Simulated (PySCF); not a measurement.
# C3H8BFO: core binding energies at several levels of theory, part 2 of 4

PySCF 2.14.0. Atoms count from 0. The steps go on from the part before.

## (5) Core holes by ΔSCF: PBE0, X2C

What the job is given:

```
{"job": {"kind": "xps", "xc": "PBE0"}, "charge": 0, "multiplicity": 1}
B      2.581361     0.257337     0.141942
O      1.023419     0.586722     0.482359
C      0.252749     1.487776    -0.356806
C     -0.931260     0.523364    -0.306742
C      0.022166    -0.435191     0.395457
F     -0.346657    -0.841240     1.612056
H      2.543452    -0.125513    -1.025498
H      3.139136     1.328385     0.304001
H      2.863092    -0.608155     0.952069
H      0.147909     2.467881     0.125760
H      0.743793     1.583768    -1.334875
H     -1.744650     0.836686     0.360088
H     -1.332359     0.182950    -1.268462
H      0.412368    -1.292414    -0.175248
```

Method: delta-SCF UKS PBE0, pcX-2 on the ionised atom, pcseg-1 elsewhere, spin-free X2C.

The program printed:

```text
ground state, core basis on atom 0 (B), 155 functions
  cycle   1  E = -318.68879934  |g| = 5.81e-01
  cycle   2  E = -318.64782904  |g| = 7.87e-01
  cycle   3  E = -318.76256069  |g| = 7.96e-02
  cycle   4  E = -318.76368354  |g| = 3.19e-02
  cycle   5  E = -318.76388344  |g| = 9.50e-03
  cycle   6  E = -318.76389930  |g| = 3.05e-03
  cycle   7  E = -318.76390161  |g| = 6.25e-04
  cycle   8  E = -318.76390165  |g| = 9.97e-05
  E(ground) = -318.76435791 Eh
hole in B 1s of atom 0
  cycle   1  E = -311.21591286  |g| = 1.17e+00
  cycle   2  E = -310.95741686  |g| = 1.22e+00
  cycle   3  E = -311.60138773  |g| = 2.46e-01
  cycle   4  E = -311.62357511  |g| = 1.37e-01
  cycle   5  E = -311.63057726  |g| = 3.44e-02
  cycle   6  E = -311.63098342  |g| = 1.10e-02
  cycle   7  E = -311.63103737  |g| = 1.66e-03
  cycle   8  E = -311.63104052  |g| = 1.25e-03
  cycle   9  E = -311.63104130  |g| = 4.83e-04
  E(ion) = -311.63152417 Eh   <S^2> = 0.7644   hole on atom = 1.000   binding energy = 194.094 eV
ground state, core basis on atom 1 (O), 155 functions
  cycle   1  E = -318.79996103  |g| = 9.21e-02
  cycle   2  E = -318.79974469  |g| = 4.75e-02
  cycle   3  E = -318.79977365  |g| = 4.66e-02
  cycle   4  E = -318.80013488  |g| = 2.77e-03
  cycle   5  E = -318.80013583  |g| = 4.19e-04
  E(ground) = -318.80010977 Eh
hole in O 1s of atom 1
  cycle   1  E = -298.13025009  |g| = 2.25e+00
  cycle   2  E = -297.59712161  |g| = 2.28e+00
  cycle   3  E = -298.90004366  |g| = 4.31e-01
  cycle   4  E = -298.94069364  |g| = 2.43e-01
  cycle   5  E = -298.95924413  |g| = 5.20e-02
  cycle   6  E = -298.96009532  |g| = 8.36e-03
  cycle   7  E = -298.96012857  |g| = 2.56e-03
  cycle   8  E = -298.96013259  |g| = 6.56e-04
  cycle   9  E = -298.96013284  |g| = 3.19e-04
  E(ion) = -298.96005464 Eh   <S^2> = 0.7599   hole on atom = 1.000   binding energy = 539.875 eV
ground state, core basis on atom 2 (C), 155 functions
  cycle   1  E = -318.77267843  |g| = 9.13e-02
  cycle   2  E = -318.77124882  |g| = 1.15e-01
  cycle   3  E = -318.77350516  |g| = 1.92e-02
  cycle   4  E = -318.77356810  |g| = 5.15e-03
  cycle   5  E = -318.77357247  |g| = 7.26e-04
  cycle   6  E = -318.77357247  |g| = 1.82e-04
  E(ground) = -318.77363798 Eh
hole in C 1s of atom 2
  cycle   1  E = -307.45320598  |g| = 1.51e+00
  cycle   2  E = -305.52075482  |g| = 2.33e+00
  cycle   3  E = -307.82852480  |g| = 6.22e-01
  cycle   4  E = -307.96324965  |g| = 3.38e-01
  cycle   5  E = -307.99999457  |g| = 1.19e-01
  cycle   6  E = -308.00530811  |g| = 2.18e-02
  cycle   7  E = -308.00557093  |g| = 5.07e-03
  cycle   8  E = -308.00558897  |g| = 2.83e-03
  cycle   9  E = -308.00559627  |g| = 1.33e-03
  cycle  10  E = -308.00559787  |g| = 7.08e-04
  cycle  11  E = -308.00559783  |g| = 1.95e-04
  E(ion) = -308.00562131 Eh   <S^2> = 0.7690   hole on atom = 1.000   binding energy = 293.013 eV
ground state, core basis on atom 3 (C), 155 functions
  cycle   1  E = -318.77276519  |g| = 5.87e-02
  cycle   2  E = -318.77276413  |g| = 1.56e-02
  cycle   3  E = -318.77276611  |g| = 1.54e-02
  cycle   4  E = -318.77281687  |g| = 1.79e-03
  cycle   5  E = -318.77281665  |g| = 2.71e-04
  E(ground) = -318.77299112 Eh
hole in C 1s of atom 3
  cycle   1  E = -307.50078502  |g| = 1.52e+00
  cycle   2  E = -306.87425900  |g| = 1.78e+00
  cycle   3  E = -308.00310536  |g| = 3.31e-01
  cycle   4  E = -308.03829619  |g| = 1.84e-01
  cycle   5  E = -308.04994411  |g| = 4.13e-02
  cycle   6  E = -308.05056591  |g| = 9.58e-03
  cycle   7  E = -308.05060940  |g| = 3.54e-03
  cycle   8  E = -308.05061540  |g| = 1.97e-03
  cycle   9  E = -308.05061861  |g| = 6.03e-04
  cycle  10  E = -308.05061883  |g| = 2.50e-04
  E(ion) = -308.05075768 Eh   <S^2> = 0.7633   hole on atom = 1.000   binding energy = 291.767 eV
ground state, core basis on atom 4 (C), 155 functions
  cycle   1  E = -318.77828378  |g| = 6.34e-02
  cycle   2  E = -318.77823293  |g| = 3.28e-02
  cycle   3  E = -318.77835550  |g| = 2.16e-02
  cycle   4  E = -318.77843823  |g| = 3.27e-03
  cycle   5  E = -318.77843979  |g| = 2.78e-04
  E(ground) = -318.77843206 Eh
hole in C 1s of atom 4
  cycle   1  E = -307.38654410  |g| = 1.51e+00
  cycle   2  E = -302.09342554  |g| = 3.24e+00
  cycle   3  E = -307.66518091  |g| = 7.50e-01
  cycle   4  E = -307.87237724  |g| = 4.15e-01
  cycle   5  E = -307.92653081  |g| = 1.28e-01
  cycle   6  E = -307.93208443  |g| = 3.16e-02
  cycle   7  E = -307.93257667  |g| = 6.77e-03
  cycle   8  E = -307.93260494  |g| = 3.75e-03
  cycle   9  E = -307.93261330  |g| = 1.94e-03
  cycle  10  E = -307.93261559  |g| = 1.14e-03
  cycle  11  E = -307.93261700  |g| = 2.66e-04
  E(ion) = -307.93255210 Eh   <S^2> = 0.7694   hole on atom = 1.000   binding energy = 295.131 eV
ground state, core basis on atom 5 (F), 155 functions
  cycle   1  E = -318.82120683  |g| = 1.12e-01
  cycle   2  E = -318.82097042  |g| = 5.64e-02
  cycle   3  E = -318.82109114  |g| = 4.91e-02
  cycle   4  E = -318.82143376  |g| = 2.92e-03
  cycle   5  E = -318.82143584  |g| = 8.40e-04
  cycle   6  E = -318.82143472  |g| = 1.25e-04
  E(ground) = -318.82151823 Eh
hole in F 1s of atom 5
  cycle   1  E = -292.45946181  |g| = 2.59e+00
  cycle   2  E = -291.90115964  |g| = 2.28e+00
  cycle   3  E = -293.15696430  |g| = 6.49e-01
  cycle   4  E = -293.32237593  |g| = 3.05e-01
  cycle   5  E = -293.35317450  |g| = 1.14e-01
  cycle   6  E = -293.35746448  |g| = 3.41e-02
  cycle   7  E = -293.35790653  |g| = 4.93e-03
  cycle   8  E = -293.35791951  |g| = 2.00e-03
  cycle   9  E = -293.35792203  |g| = 5.87e-04
  cycle  10  E = -293.35792175  |g| = 2.36e-04
  E(ion) = -293.35792521 Eh   <S^2> = 0.7555   hole on atom = 1.000   binding energy = 692.900 eV
```

It took 54 s on 1 thread of Arm Neoverse V1, shared host; peak memory 0.61 GiB.

Binding energies by hole, beside the orbital energy of the ground state; the difference holds orbital relaxation and, for a density functional, its self-interaction error:

```csv
hole,stands for,environment,ΔSCF (eV),−ε (eV),⟨S²⟩
B1s on B0,B0,"boron bonded to O, 3 H",194.09,183.3,0.764
O1s on O1,O1,donor oxygen of a Lewis adduct,539.88,525.6,0.760
C1s on C2,C2,sp3 CH2 bonded to O,293.01,281.1,0.769
C1s on C3,C3,sp3 CH2 in a ring,291.77,279.7,0.763
C1s on C4,C4,sp3 CH bonded to F and O,295.13,283.0,0.769
F1s on F5,F5,fluorine on an sp3 carbon,692.90,675.6,0.755
```

## (6) Core-electron binding energies: PBE, X2C

Same as in step 5 but for these lines:

```diff
@@ -1,2 +1,2 @@
-{"job": {"kind": "xps", "xc": "PBE0"}, "charge": 0, "multiplicity": 1}
+{"job": {"kind": "xps", "xc": "PBE"}, "charge": 0, "multiplicity": 1}
 B      2.581361     0.257337     0.141942
```

Method: delta-SCF UKS PBE, pcX-2 on the ionised atom, pcseg-1 elsewhere, spin-free X2C.

The program printed:

```text
ground state, core basis on atom 0 (B), 155 functions
  cycle   1  E = -318.65287726  |g| = 6.14e-01
  cycle   2  E = -318.50902270  |g| = 1.07e+00
  cycle   3  E = -318.73775945  |g| = 1.58e-01
  cycle   4  E = -318.74266115  |g| = 5.54e-02
  cycle   5  E = -318.74318771  |g| = 1.98e-02
  cycle   6  E = -318.74326093  |g| = 5.63e-03
  cycle   7  E = -318.74326765  |g| = 1.56e-03
  cycle   8  E = -318.74326838  |g| = 2.20e-04
  E(ground) = -318.74390832 Eh
hole in B 1s of atom 0
  cycle   1  E = -311.20444154  |g| = 1.18e+00
  cycle   2  E = -309.67143642  |g| = 1.97e+00
  cycle   3  E = -311.52511038  |g| = 4.80e-01
  cycle   4  E = -311.57761425  |g| = 3.60e-01
  cycle   5  E = -311.61704469  |g| = 1.29e-01
  cycle   6  E = -311.62306728  |g| = 3.83e-02
  cycle   7  E = -311.62372620  |g| = 7.38e-03
  cycle   8  E = -311.62374098  |g| = 3.78e-03
  cycle   9  E = -311.62374663  |g| = 3.98e-04
  E(ion) = -311.62442868 Eh   <S^2> = 0.7631   hole on atom = 1.000   binding energy = 193.731 eV
ground state, core basis on atom 1 (O), 155 functions
  cycle   1  E = -318.77772415  |g| = 1.16e-01
  cycle   2  E = -318.77672629  |g| = 8.49e-02
  cycle   3  E = -318.77666310  |g| = 8.91e-02
  cycle   4  E = -318.77800457  |g| = 7.29e-03
  cycle   5  E = -318.77801655  |g| = 1.17e-03
  cycle   6  E = -318.77801769  |g| = 4.18e-04
  E(ground) = -318.77799063 Eh
hole in O 1s of atom 1
  cycle   1  E = -298.11868659  |g| = 2.26e+00
  cycle   2  E = -296.71914954  |g| = 2.81e+00
  cycle   3  E = -298.76807681  |g| = 7.13e-01
  cycle   4  E = -298.83275921  |g| = 5.91e-01
  cycle   5  E = -298.94261712  |g| = 1.32e-01
  cycle   6  E = -298.94844221  |g| = 2.98e-02
  cycle   7  E = -298.94883869  |g| = 9.12e-03
  cycle   8  E = -298.94887470  |g| = 1.36e-03
  cycle   9  E = -298.94887652  |g| = 4.34e-04
  E(ion) = -298.94878829 Eh   <S^2> = 0.7579   hole on atom = 1.000   binding energy = 539.580 eV
ground state, core basis on atom 2 (C), 155 functions
  cycle   1  E = -318.75116546  |g| = 1.06e-01
  cycle   2  E = -318.74715298  |g| = 1.69e-01
  cycle   3  E = -318.75201140  |g| = 3.50e-02
  cycle   4  E = -318.75220237  |g| = 1.34e-02
  cycle   5  E = -318.75224151  |g| = 1.92e-03
  cycle   6  E = -318.75224024  |g| = 5.59e-04
  cycle   7  E = -318.75224075  |g| = 8.13e-05
  E(ground) = -318.75230721 Eh
hole in C 1s of atom 2
  cycle   1  E = -307.44830200  |g| = 1.52e+00
  cycle   2  E = -304.08643108  |g| = 2.87e+00
  cycle   3  E = -307.71196143  |g| = 7.98e-01
  cycle   4  E = -307.88047640  |g| = 5.78e-01
  cycle   5  E = -307.97998489  |g| = 2.23e-01
  cycle   6  E = -308.00210127  |g| = 4.83e-02
  cycle   7  E = -308.00335464  |g| = 1.31e-02
  cycle   8  E = -308.00340868  |g| = 6.22e-03
  cycle   9  E = -308.00342271  |g| = 1.61e-03
  cycle  10  E = -308.00342390  |g| = 5.64e-04
  cycle  11  E = -308.00342373  |g| = 2.09e-04
  E(ion) = -308.00344315 Eh   <S^2> = 0.7668   hole on atom = 1.000   binding energy = 292.491 eV
ground state, core basis on atom 3 (C), 155 functions
  cycle   1  E = -318.75125165  |g| = 7.30e-02
  cycle   2  E = -318.75117702  |g| = 2.51e-02
  cycle   3  E = -318.75109617  |g| = 3.18e-02
  cycle   4  E = -318.75131425  |g| = 3.62e-03
  cycle   5  E = -318.75131634  |g| = 7.56e-04
  cycle   6  E = -318.75131573  |g| = 2.20e-04
  E(ground) = -318.75152388 Eh
hole in C 1s of atom 3
  cycle   1  E = -307.49363778  |g| = 1.53e+00
  cycle   2  E = -301.40847189  |g| = 3.20e+00
  cycle   3  E = -307.72518649  |g| = 7.10e-01
  cycle   4  E = -307.97239159  |g| = 4.05e-01
  cycle   5  E = -308.02875643  |g| = 2.06e-01
  cycle   6  E = -308.04341168  |g| = 6.83e-02
  cycle   7  E = -308.04526910  |g| = 1.64e-02
  cycle   8  E = -308.04537005  |g| = 6.47e-03
  cycle   9  E = -308.04538450  |g| = 2.30e-03
  cycle  10  E = -308.04538640  |g| = 4.30e-04
  E(ion) = -308.04554138 Eh   <S^2> = 0.7607   hole on atom = 1.000   binding energy = 291.325 eV
ground state, core basis on atom 4 (C), 155 functions
  cycle   1  E = -318.75650926  |g| = 7.85e-02
  cycle   2  E = -318.75613152  |g| = 5.64e-02
  cycle   3  E = -318.75640459  |g| = 4.24e-02
  cycle   4  E = -318.75671479  |g| = 7.51e-03
  cycle   5  E = -318.75672305  |g| = 8.90e-04
  cycle   6  E = -318.75672392  |g| = 4.20e-04
  E(ground) = -318.75669627 Eh
hole in C 1s of atom 4
  cycle   1  E = -307.38446758  |g| = 1.52e+00
  cycle   2  E = -300.71889272  |g| = 3.48e+00
  cycle   3  E = -307.45484820  |g| = 1.02e+00
  cycle   4  E = -307.79783099  |g| = 6.16e-01
  cycle   5  E = -307.91375371  |g| = 2.19e-01
  cycle   6  E = -307.93107682  |g| = 6.58e-02
  cycle   7  E = -307.93337949  |g| = 1.63e-02
  cycle   8  E = -307.93346403  |g| = 1.00e-02
  cycle   9  E = -307.93349559  |g| = 3.08e-03
  cycle  10  E = -307.93350005  |g| = 6.78e-04
  cycle  11  E = -307.93350020  |g| = 1.75e-04
  E(ion) = -307.93340243 Eh   <S^2> = 0.7666   hole on atom = 1.000   binding energy = 294.517 eV
ground state, core basis on atom 5 (F), 155 functions
  cycle   1  E = -318.79957579  |g| = 1.41e-01
  cycle   2  E = -318.79854980  |g| = 9.61e-02
  cycle   3  E = -318.79865530  |g| = 9.29e-02
  cycle   4  E = -318.79990368  |g| = 7.91e-03
  cycle   5  E = -318.79991435  |g| = 1.63e-03
  cycle   6  E = -318.79991322  |g| = 3.44e-04
  E(ground) = -318.80002125 Eh
hole in F 1s of atom 5
  cycle   1  E = -292.44376811  |g| = 2.61e+00
  cycle   2  E = -290.35239694  |g| = 2.83e+00
  cycle   3  E = -292.67266466  |g| = 1.10e+00
  cycle   4  E = -293.30116421  |g| = 3.65e-01
  cycle   5  E = -293.33807565  |g| = 1.49e-01
  cycle   6  E = -293.34232655  |g| = 1.06e-01
  cycle   7  E = -293.34640875  |g| = 1.13e-02
  cycle   8  E = -293.34647264  |g| = 2.86e-03
  cycle   9  E = -293.34647602  |g| = 7.63e-04
  cycle  10  E = -293.34647694  |g| = 2.69e-04
  E(ion) = -293.34647088 Eh   <S^2> = 0.7544   hole on atom = 1.000   binding energy = 692.626 eV
```

It took 30 s on 1 thread of Arm Neoverse V1, shared host; peak memory 0.55 GiB.

The holes in one table. −ε is the ground-state orbital energy:

```csv
hole,stands for,environment,ΔSCF (eV),−ε (eV),⟨S²⟩
B1s on B0,B0,"boron bonded to O, 3 H",193.73,175.8,0.763
O1s on O1,O1,donor oxygen of a Lewis adduct,539.58,513.2,0.758
C1s on C2,C2,sp3 CH2 bonded to O,292.49,271.7,0.767
C1s on C3,C3,sp3 CH2 in a ring,291.32,270.5,0.761
C1s on C4,C4,sp3 CH bonded to F and O,294.52,273.6,0.767
F1s on F5,F5,fluorine on an sp3 carbon,692.63,661.6,0.754
```

## (7) X-ray photoelectron lines: HF, X2C

Same as in step 6 but for these lines:

```diff
@@ -1,2 +1,2 @@
-{"job": {"kind": "xps", "xc": "PBE"}, "charge": 0, "multiplicity": 1}
+{"job": {"kind": "xps", "xc": "HF"}, "charge": 0, "multiplicity": 1}
 B      2.581361     0.257337     0.141942
```

Method: delta-SCF UKS HF, pcX-2 on the ionised atom, pcseg-1 elsewhere, spin-free X2C.

The program printed:

```text
ground state, core basis on atom 0 (B), 155 functions
  cycle   1  E = -317.14093543  |g| = 7.37e-01
  cycle   2  E = -317.25596964  |g| = 3.94e-01
  cycle   3  E = -317.28586759  |g| = 7.08e-02
  cycle   4  E = -317.28737853  |g| = 2.12e-02
  cycle   5  E = -317.28749499  |g| = 4.14e-03
  cycle   6  E = -317.28750285  |g| = 1.14e-03
  cycle   7  E = -317.28750358  |g| = 3.88e-04
  E(ground) = -317.28750358 Eh
hole in B 1s of atom 0
  cycle   1  E = -309.73345867  |g| = 1.15e+00
  cycle   2  E = -310.06377447  |g| = 4.18e-01
  cycle   3  E = -310.13640041  |g| = 7.93e-02
  cycle   4  E = -310.13937257  |g| = 2.29e-02
  cycle   5  E = -310.13977890  |g| = 1.32e-02
  cycle   6  E = -310.14009181  |g| = 8.38e-03
  cycle   7  E = -310.14028531  |g| = 3.38e-03
  cycle   8  E = -310.14031787  |g| = 8.82e-04
  cycle   9  E = -310.14031943  |g| = 4.28e-04
  E(ion) = -310.14031943 Eh   <S^2> = 0.7847   hole on atom = 1.000   binding energy = 194.485 eV
ground state, core basis on atom 1 (O), 155 functions
  cycle   1  E = -317.32850479  |g| = 3.95e-02
  cycle   2  E = -317.32866817  |g| = 9.13e-03
  cycle   3  E = -317.32868090  |g| = 5.18e-03
  cycle   4  E = -317.32868555  |g| = 6.58e-04
  cycle   5  E = -317.32868571  |g| = 2.39e-04
  E(ground) = -317.32868571 Eh
hole in O 1s of atom 1
  cycle   1  E = -296.66606258  |g| = 2.21e+00
  cycle   2  E = -297.14693691  |g| = 1.24e+00
  cycle   3  E = -297.49008666  |g| = 1.24e-01
  cycle   4  E = -297.49470245  |g| = 2.87e-02
  cycle   5  E = -297.49514713  |g| = 1.56e-02
  cycle   6  E = -297.49537729  |g| = 6.67e-03
  cycle   7  E = -297.49543745  |g| = 2.31e-03
  cycle   8  E = -297.49544417  |g| = 7.43e-04
  cycle   9  E = -297.49544493  |g| = 2.25e-04
  E(ion) = -297.49544493 Eh   <S^2> = 0.7724   hole on atom = 1.000   binding energy = 539.690 eV
ground state, core basis on atom 2 (C), 155 functions
  cycle   1  E = -317.29778303  |g| = 5.49e-02
  cycle   2  E = -317.29809345  |g| = 3.38e-02
  cycle   3  E = -317.29828778  |g| = 3.78e-03
  cycle   4  E = -317.29829153  |g| = 7.06e-04
  cycle   5  E = -317.29829172  |g| = 3.12e-04
  E(ground) = -317.29829172 Eh
hole in C 1s of atom 2
  cycle   1  E = -305.95781628  |g| = 1.49e+00
  cycle   2  E = -306.27999471  |g| = 8.28e-01
  cycle   3  E = -306.50047443  |g| = 1.38e-01
  cycle   4  E = -306.50807336  |g| = 4.23e-02
  cycle   5  E = -306.50908391  |g| = 2.02e-02
  cycle   6  E = -306.50973861  |g| = 1.34e-02
  cycle   7  E = -306.51028397  |g| = 7.22e-03
  cycle   8  E = -306.51045675  |g| = 3.78e-03
  cycle   9  E = -306.51049608  |g| = 2.08e-03
  cycle  10  E = -306.51050824  |g| = 1.04e-03
  cycle  11  E = -306.51051133  |g| = 3.43e-04
  E(ion) = -306.51051133 Eh   <S^2> = 0.8108   hole on atom = 1.000   binding energy = 293.550 eV
ground state, core basis on atom 3 (C), 155 functions
  cycle   1  E = -317.29805271  |g| = 2.90e-02
  cycle   2  E = -317.29815941  |g| = 4.85e-03
  cycle   3  E = -317.29816474  |g| = 2.39e-03
  cycle   4  E = -317.29816594  |g| = 4.44e-04
  E(ground) = -317.29816594 Eh
hole in C 1s of atom 3
  cycle   1  E = -306.01164265  |g| = 1.50e+00
  cycle   2  E = -306.36880217  |g| = 7.61e-01
  cycle   3  E = -306.55544657  |g| = 1.10e-01
  cycle   4  E = -306.56037371  |g| = 2.91e-02
  cycle   5  E = -306.56094501  |g| = 1.68e-02
  cycle   6  E = -306.56139660  |g| = 9.34e-03
  cycle   7  E = -306.56161957  |g| = 3.45e-03
  cycle   8  E = -306.56164498  |g| = 1.31e-03
  cycle   9  E = -306.56164755  |g| = 5.09e-04
  cycle  10  E = -306.56164787  |g| = 2.70e-04
  E(ion) = -306.56164787 Eh   <S^2> = 0.7875   hole on atom = 1.000   binding energy = 292.156 eV
ground state, core basis on atom 4 (C), 155 functions
  cycle   1  E = -317.30403633  |g| = 3.64e-02
  cycle   2  E = -317.30420180  |g| = 8.09e-03
  cycle   3  E = -317.30421345  |g| = 3.44e-03
  cycle   4  E = -317.30421584  |g| = 5.86e-04
  cycle   5  E = -317.30421595  |g| = 2.36e-04
  E(ground) = -317.30421595 Eh
hole in C 1s of atom 4
  cycle   1  E = -305.88506831  |g| = 1.49e+00
  cycle   2  E = -306.17785577  |g| = 8.88e-01
  cycle   3  E = -306.41871094  |g| = 1.69e-01
  cycle   4  E = -306.42934911  |g| = 4.79e-02
  cycle   5  E = -306.43064564  |g| = 2.19e-02
  cycle   6  E = -306.43142290  |g| = 1.47e-02
  cycle   7  E = -306.43203311  |g| = 8.80e-03
  cycle   8  E = -306.43226943  |g| = 4.30e-03
  cycle   9  E = -306.43232378  |g| = 1.82e-03
  cycle  10  E = -306.43233135  |g| = 9.80e-04
  cycle  11  E = -306.43233372  |g| = 4.23e-04
  E(ion) = -306.43233372 Eh   <S^2> = 0.8172   hole on atom = 1.000   binding energy = 295.839 eV
ground state, core basis on atom 5 (F), 155 functions
  cycle   1  E = -317.34851023  |g| = 4.03e-02
  cycle   2  E = -317.34861830  |g| = 1.01e-02
  cycle   3  E = -317.34863184  |g| = 5.20e-03
  cycle   4  E = -317.34863597  |g| = 6.90e-04
  cycle   5  E = -317.34863620  |g| = 2.60e-04
  E(ground) = -317.34863620 Eh
hole in F 1s of atom 5
  cycle   1  E = -290.99493741  |g| = 2.56e+00
  cycle   2  E = -291.66128940  |g| = 1.16e+00
  cycle   3  E = -291.88105656  |g| = 8.85e-02
  cycle   4  E = -291.88308016  |g| = 2.49e-02
  cycle   5  E = -291.88335438  |g| = 1.25e-02
  cycle   6  E = -291.88345155  |g| = 3.95e-03
  cycle   7  E = -291.88346310  |g| = 1.30e-03
  cycle   8  E = -291.88346457  |g| = 4.64e-04
  E(ion) = -291.88346457 Eh   <S^2> = 0.7613   hole on atom = 1.000   binding energy = 692.943 eV
```

Run time: 29 s. Hardware: 1 thread of Arm Neoverse V1, shared host; peak memory 0.55 GiB.

Binding energies by hole, beside the orbital energy of the ground state; the difference holds orbital relaxation and, for a density functional, its self-interaction error:

```csv
hole,stands for,environment,ΔSCF (eV),−ε (eV),⟨S²⟩
B1s on B0,B0,"boron bonded to O, 3 H",194.48,205.6,0.785
O1s on O1,O1,donor oxygen of a Lewis adduct,539.69,562.3,0.772
C1s on C2,C2,sp3 CH2 bonded to O,293.55,308.6,0.811
C1s on C3,C3,sp3 CH2 in a ring,292.16,307.1,0.787
C1s on C4,C4,sp3 CH bonded to F and O,295.84,310.7,0.817
F1s on F5,F5,fluorine on an sp3 carbon,692.94,717.1,0.761
```

(Part 2 of 4 ends here.)
